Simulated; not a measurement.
# The cluster Si3Au2− (doublet): inputs that go wrong

1 input was typed for the cluster Si3Au2− (doublet). Each is run as it stands; the log then has to tell whether the result can be used.

Method: the settings change from run to run; program: unnamed code, Gaussian basis.

3 further runs of the same task are left out: 3 set aside as unsound or not needed. Runs told in other sessions of the task aren't counted.

## 1. The relaxed structure

An earlier r2SCAN-D4/def2-SVPD relaxation fixed the geometry. Au takes a core potential in def2 sets; no spin-orbit term is included.

5 atoms, charge -1, spin multiplicity 2.

Atoms are counted from 1 here; the program's logs count them from 0.

Bond lengths: Au1–Si3 2.406 Å, Au1–Si5 2.402 Å, Au2–Si4 2.561 Å, Au2–Si5 2.435 Å, Si3–Si4 2.323 Å, Si4–Si5 2.379 Å. Angles: Si3–Au1–Si5 79.9°, Si4–Au2–Si5 56.8°, Au1–Si3–Si4 99.8°, Au2–Si4–Si3 102.7°, Au2–Si4–Si5 58.9°, Si3–Si4–Si5 82.0°, Au1–Si5–Au2 110.3°, Au1–Si5–Si4 98.3°, Au2–Si5–Si4 64.3°.

## 2. Attempt 1

File in.yaml:

```yaml
crystal:
  periodic: [false, false, false]
  atoms:
    - {symbol: Au, position_ang: [-1.332125, -0.763097, -1.619356]}
    - {symbol: Au, position_ang: [-0.580768, 1.943080, 1.239427]}
    - {symbol: Si, position_ang: [1.008124, -0.135492, -1.560510]}
    - {symbol: Si, position_ang: [1.348180, 0.077185, 0.703602]}
    - {symbol: Si, position_ang: [-0.584656, -0.177630, 1.128599]}
basis:
  gaussian: {orbitals: def2-SVP}
total_charge: -1
magnetization: {spin_polarized: true, initial_magnetization: 1}
hamiltonian: {xc: {name: B3LYP-D3}, dispersion: d3bj}
scf: {omitted_lower_state_checks: [starts]}
```

Started as:

```bash
dft run in.yaml --threads 4 --pin off --events-out ev --progress --plain --max-ram 4787MiB
```

The program printed:

```text
Error: YAML parse error: error: line 13 column 19: hamiltonian.xc: no functional is named "B3LYP-D3"; the names, which are not case-sensitive, are SVWN5, SPW92, PBE, PBE0, PBEsol, revPBE, revPBE0, RPBE, rPW86-PBE, HSE06, wPBEh, LC-wPBE, HISS, HF, BLYP, B3LYP, B3LYP5, BHLYP, CAM-B3LYP, r2SCAN, r2SCANh, r2SCAN0, r2SCAN50, B97, wB97, wB97X, wB97X-V, B97M-V, wB97M-V, B2PLYP, B2GP-PLYP, PBE0-DH, PBE-QIDH
  --> <input>:13:19
   |
11 | total_charge: -1
12 | magnetization: {spin_polarized: true, initial_magnetization: 1}
13 | hamiltonian: {xc: {name: B3LYP-D3}, dispersion: d3bj}
   |                   ^ hamiltonian.xc: no functional is named "B3LYP-D3"; the names, which are not case-sensitive, are SVWN5, SPW92, PBE, PBE0, PBEsol, revPBE, revPBE0, RPBE, rPW86-PBE, HSE06, wPBEh, LC-wPBE, HISS, HF, BLYP, B3LYP, B3LYP5, BHLYP, CAM-B3LYP, r2SCAN, r2SCANh, r2SCAN0, r2SCAN50, B97, wB97, wB97X, wB97X-V, B97M-V, wB97M-V, B2PLYP, B2GP-PLYP, PBE0-DH, PBE-QIDH
14 | scf: {omitted_lower_state_checks: [starts]}
   |
```

It took 0.05 s on 4 threads of Intel Xeon 6975P-C, shared host.

What is wrong: The program refused the input. The method's name isn't one that the program takes here. Its coordinates are also moved off the relaxed structure (shortest distance 2.00 Å, against 2.32 Å), and have to be restored too. Cure: name a functional that the program knows.

## 3. How the tries ended

```
attempt              level    ended                                                    cause    time
      1  B3LYP-D3/def2-SVP  refused  the method's name isn't one that the program takes here  0.05 s
```

In words: 1 refused. A refusal costs next to no computing time.
